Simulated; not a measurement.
# CH10GeO2Si2: single point in a Gaussian basis in Python

Aim: a single point in a Gaussian basis, for CH10GeO2Si2, run from a script.

All numbers are computed with the Python package of the program. Level of theory: B3LYP/def2-SVP.

## Step 1: Starting point

Bond lengths (14 of 15 bonds, heavy atoms first): C1–Si2 1.866 Å, Si2–O3 1.719 Å, O3–Ge4 1.794 Å, Ge4–O5 1.794 Å, O5–Si6 1.720 Å, C1–H7 1.109 Å, C1–H8 1.109 Å, C1–H9 1.109 Å, Si2–H10 1.471 Å, Si2–H11 1.472 Å, Ge4–H12 1.551 Å, Ge4–H13 1.551 Å, Si6–H14 1.472 Å, Si6–H15 1.470 Å. Angles (14 of 26 angles, heavy atoms first): C1–Si2–O3 109.1°, Si2–O3–Ge4 105.7°, O3–Ge4–O5 110.5°, Ge4–O5–Si6 105.7°, C1–Si2–H10 108.9°, C1–Si2–H11 108.7°, O3–Si2–H10 110.1°, O3–Si2–H11 110.1°, Si2–C1–H7 109.4°, Si2–C1–H8 109.4°, Si2–C1–H9 109.4°, O3–Ge4–H12 110.1°, O3–Ge4–H13 109.3°, O5–Ge4–H12 109.3°.

The script holds or builds the structure itself.

## Step 2: The script

Contents of energy_ch10geo2si2.py:

```python
# -*- coding: utf-8 -*-
import json

import dft as az
import numpy as np

GEOMETRY = """
C    -2.60660   -1.42550   -0.22290
Si   -1.37080   -0.07230   -0.57340
O    -0.53970    0.32170    0.87920
Ge    0.63230    1.60460    0.43440
O     1.88990    0.95270   -0.66620
Si    2.76930   -0.19720    0.26190
H    -3.14540   -1.68450   -1.15730
H    -3.33300   -1.07410    0.53830
H    -2.07460   -2.32120    0.15840
H    -2.08800    1.10750   -1.08190
H    -0.41870   -0.55440   -1.58660
H    -0.10190    2.77890   -0.26410
H     1.29060    2.16570    1.72180
H     3.37410    0.45130    1.43640
H     3.84270   -0.76430   -0.56730
H     1.87980   -1.28900    0.68920
"""


def main():
    geometry = az.Crystal.molecule()
    for line in GEOMETRY.strip().splitlines():
        symbol, *xyz = line.split()
        geometry = geometry.atom(symbol, [float(v) for v in xyz])

    base = geometry.calculation()
    base = base.basis(gaussian="def2-SVP").functional("b3lyp")
    base = base.forces()
    print(base.to_yaml())
    trace = []
    result = base.session().plan().execute(on_event=trace.append)
    report = result.report
    for event in trace:
        if event["event"] == "mean_field_evaluation" and event["data"]["evaluation"] <= 25:
            print("pass {evaluation:3d}  E = {energy_ev:.6f} eV  gradient {gradient_ev:.1e}".format(**event["data"]))

    print("reference energy %16.6f eV" % report["reference_energy_ev"])
    print("total energy     %16.6f eV" % report["free_energy_ev"])
    print("occupied orbitals outside the frozen core (up, down):", report["n_occupied"], " frozen:", report["n_frozen"], " virtual:", report["n_virtual"])

    state = report["mean_field"]["state"]
    print(f"mean field: {state['energy']['hartree']:.7f} Ha, <S^2> = {abs(state['spin_squared']):.4f}, stability: {state.get('stability', {}).get('kind')}")

    symbols = [site.symbol for site in geometry.cartesian_sites]
    print("forces (eV/A)")
    for symbol, f in zip(symbols, report["forces_ev_ang"]):
        print(f"  {symbol:2s} {f[0]:9.4f} {f[1]:9.4f} {f[2]:9.4f}")

    charges = report["charge_distribution"]
    print("dipole moment", round(4.803205 * float(np.linalg.norm(charges["dipole_moment_e_ang"])), 3), "D")
    print("Mulliken:", [(s, round(q, 3)) for s, q in zip(symbols, charges["mulliken_charges_e"])])
    with open("ch10geo2si2.json", "w") as handle:
        json.dump({k: report[k] for k in ("free_energy_ev", "reference_energy_ev", "n_occupied", "n_virtual")}, handle, indent=1)


if __name__ == "__main__":
    main()
```

## Step 3: Running it

The run is started by

```sh
$ python energy_ch10geo2si2.py
```

The log of the run:

```text
crystal:
  periodic: [false, false, false]
  atoms:
    - { symbol: C, position_ang: [-2.6066, -1.4255, -0.2229] }
    - { symbol: Si, position_ang: [-1.3708, -0.0723, -0.5734] }
    - { symbol: O, position_ang: [-0.5397, 0.3217, 0.8792] }
    - { symbol: Ge, position_ang: [0.6323, 1.6046, 0.4344] }
    - { symbol: O, position_ang: [1.8899, 0.9527, -0.6662] }
    - { symbol: Si, position_ang: [2.7693, -0.1972, 0.2619] }
    - { symbol: H, position_ang: [-3.1454, -1.6845, -1.1573] }
    - { symbol: H, position_ang: [-3.333, -1.0741, 0.5383] }
    - { symbol: H, position_ang: [-2.0746, -2.3212, 0.1584] }
    - { symbol: H, position_ang: [-2.088, 1.1075, -1.0819] }
    - { symbol: H, position_ang: [-0.4187, -0.5544, -1.5866] }
    - { symbol: H, position_ang: [-0.1019, 2.7789, -0.2641] }
    - { symbol: H, position_ang: [1.2906, 2.1657, 1.7218] }
    - { symbol: H, position_ang: [3.3741, 0.4513, 1.4364] }
    - { symbol: H, position_ang: [3.8427, -0.7643, -0.5673] }
    - { symbol: H, position_ang: [1.8798, -1.289, 0.6892] }
basis:
  gaussian:
    orbitals: def2-SVP
hamiltonian:
  xc: b3lyp
output:
  forces: true
pass   1  E = -77544.055102 eV  gradient 8.1e+01
pass   2  E = -77513.287869 eV  gradient 1.5e+02
pass   3  E = -77555.517148 eV  gradient 2.0e+01
pass   4  E = -77556.310231 eV  gradient 7.0e+00
pass   5  E = -77556.424055 eV  gradient 8.7e-01
pass   6  E = -77556.424065 eV  gradient 8.7e-01
pass   7  E = -77556.504847 eV  gradient 8.5e-01
pass   8  E = -77556.506792 eV  gradient 4.2e-01
pass   9  E = -77556.507005 eV  gradient 2.5e-01
pass  10  E = -77556.507119 eV  gradient 3.3e-02
pass  11  E = -77556.507122 eV  gradient 4.5e-03
pass  12  E = -77556.507122 eV  gradient 4.7e-03
pass  13  E = -77556.507122 eV  gradient 8.9e-04
pass  14  E = -77556.507122 eV  gradient 2.0e-04
pass  15  E = -77556.507122 eV  gradient 5.7e-05
pass  16  E = -77556.507122 eV  gradient 5.8e-05
pass  17  E = -77556.507122 eV  gradient 5.8e-05
reference energy    -77556.507462 eV
total energy        -77556.507462 eV
occupied orbitals outside the frozen core (up, down): [46, 46]  frozen: 0  virtual: [114, 114]
mean field: -2850.1490795 Ha, <S^2> = 0.0000, stability: minimum
forces (eV/A)
  C    -0.0230   -0.0464    0.1793
  Si   -0.6047   -0.9540    0.8091
  O    -0.1072    0.2089   -1.3179
  Ge   -0.1326    1.8429    0.6281
  O     0.2883   -0.7466    1.1777
  Si    0.2709    0.0804   -1.0927
  H     0.0641   -0.0122    0.2544
  H     0.0953   -0.2292   -0.1856
  H    -0.2651    0.1413   -0.0798
  H    -0.0787    0.4097   -0.1347
  H     0.2898    0.0234   -0.2538
  H     0.0801   -0.2830   -0.1670
  H    -0.0287   -0.3275   -0.0398
  H     0.0992    0.1708    0.3210
  H     0.2364   -0.0647   -0.2632
  H    -0.1840   -0.2137    0.1647
dipole moment 0.59 D
Mulliken: [('C', -0.243), ('Si', 0.594), ('O', -0.581), ('Ge', 0.768), ('O', -0.575), ('Si', 0.566), ('H', 0.049), ('H', 0.055), ('H', 0.056), ('H', -0.115), ('H', -0.101), ('H', -0.091), ('H', -0.092), ('H', -0.103), ('H', -0.095), ('H', -0.091)]
```

It took 14 s on 1 thread of Arm Neoverse V1, shared host; peak memory 0.51 GiB.

ch10geo2si2.json, as written:

```json
{
 "free_energy_ev": -77556.50746212904,
 "reference_energy_ev": -77556.50746212904,
 "n_occupied": [
  46,
  46
 ],
 "n_virtual": [
  114,
  114
 ]
}
```

## Step 4: Size and end state of the run

The report of the run holds:

```tsv
item	value
SCF cycles in all	17
orbitals	160
total energy (eV)	-77556.50746
```

## Step 5: Again, from the shell

Run from a file, the same calculation prints its log.

Contents of input.yaml:

```yaml
crystal:
  periodic: [false, false, false]
  atoms:
    - { symbol: C, position_ang: [-2.6066, -1.4255, -0.2229] }
    - { symbol: Si, position_ang: [-1.3708, -0.0723, -0.5734] }
    - { symbol: O, position_ang: [-0.5397, 0.3217, 0.8792] }
    - { symbol: Ge, position_ang: [0.6323, 1.6046, 0.4344] }
    - { symbol: O, position_ang: [1.8899, 0.9527, -0.6662] }
    - { symbol: Si, position_ang: [2.7693, -0.1972, 0.2619] }
    - { symbol: H, position_ang: [-3.1454, -1.6845, -1.1573] }
    - { symbol: H, position_ang: [-3.333, -1.0741, 0.5383] }
    - { symbol: H, position_ang: [-2.0746, -2.3212, 0.1584] }
    - { symbol: H, position_ang: [-2.088, 1.1075, -1.0819] }
    - { symbol: H, position_ang: [-0.4187, -0.5544, -1.5866] }
    - { symbol: H, position_ang: [-0.1019, 2.7789, -0.2641] }
    - { symbol: H, position_ang: [1.2906, 2.1657, 1.7218] }
    - { symbol: H, position_ang: [3.3741, 0.4513, 1.4364] }
    - { symbol: H, position_ang: [3.8427, -0.7643, -0.5673] }
    - { symbol: H, position_ang: [1.8798, -1.289, 0.6892] }
basis:
  gaussian: { orbitals: def2-SVP }
hamiltonian:
  xc: b3lyp
output:
  forces: true
```

The run is started by

```sh
$ dft run input.yaml --threads 1 --pin off --max-ram 4096MiB --backend cpu --events-out ev --progress --plain --runs-dir out
```

The log of the run (excerpt; [...] marks lines left out):

```text
Warning: RAYON_NUM_THREADS=1 ignored (pool sized by the plan → 1); use --threads N
[...]
Functional definition: B3LYP
[...]
1561 factors; integrals over basis functions are off by at most 1.2e-3 eV
[...]
mean field -77556.50712240 eV, -2850.1490670594 hartree, gradient 5.8e-5 eV, S^2 0.000000; 0 other end points of the search recorded, 0 dependent functions left out
[...]
reference -77556.50746213 eV, -2850.1490795444 hartree; 46, 46 occupied and 114, 114 virtual orbitals, 1561 factors
Total energy: -77556.50746213 eV, -2850.1490795444 hartree
Atom 0 at    -2.606600    -1.425500    -0.222900 Å, force    -0.022986    -0.046422     0.179313 eV/Å
Atom 1 at    -1.370800    -0.072300    -0.573400 Å, force    -0.604721    -0.953990     0.809137 eV/Å
Atom 2 at    -0.539700     0.321700     0.879200 Å, force    -0.107182     0.208861    -1.317939 eV/Å
[...]
Atom 6 at    -3.145400    -1.684500    -1.157300 Å, force     0.064061    -0.012243     0.254387 eV/Å
Atom 7 at    -3.333000    -1.074100     0.538300 Å, force     0.095316    -0.229243    -0.185552 eV/Å
Atom 8 at    -2.074600    -2.321200     0.158400 Å, force    -0.265140     0.141265    -0.079791 eV/Å
Atom 9 at    -2.088000     1.107500    -1.081900 Å, force    -0.078747     0.409683    -0.134748 eV/Å
Atom 10 at    -0.418700    -0.554400    -1.586600 Å, force     0.289813     0.023428    -0.253815 eV/Å
Atom 11 at    -0.101900     2.778900    -0.264100 Å, force     0.080089    -0.282977    -0.166993 eV/Å
Atom 12 at     1.290600     2.165700     1.721800 Å, force    -0.028682    -0.327458    -0.039774 eV/Å
Atom 13 at     3.374100     0.451300     1.436400 Å, force     0.099159     0.170755     0.321048 eV/Å
Atom 14 at     3.842700    -0.764300    -0.567300 Å, force     0.236394    -0.064674    -0.263169 eV/Å
Atom 15 at     1.879800    -1.289000     0.689200 Å, force    -0.183984    -0.213670     0.164702 eV/Å
Dipole moment:    -0.105940    -0.026877     0.056094 e Å
```

Wall time 14 s (1 thread of Arm Neoverse V1, shared host); peak memory 0.43 GiB.

Script and command line differ by 0.000 meV in the energy.

## Step 6: What came out

| quantity | value |
| --- | --- |
| total energy | -77556.5075 eV |
| largest force | 1.952 eV/Å |
| dipole moment | 0.59 D |

In words: Forces reach 1.95 eV/Å, so the atoms aren't at rest. Reading the output:
- The geometry is a force-field or estimated start, not a minimum of this method, and the basis set is short of its limit.
- b3lyp holds the VWN-RPA fit, as in Gaussian; the form of ORCA and Turbomole is b3lyp5.
- Early passes use coarser integrals and grids, so their energies can't be compared with the last.
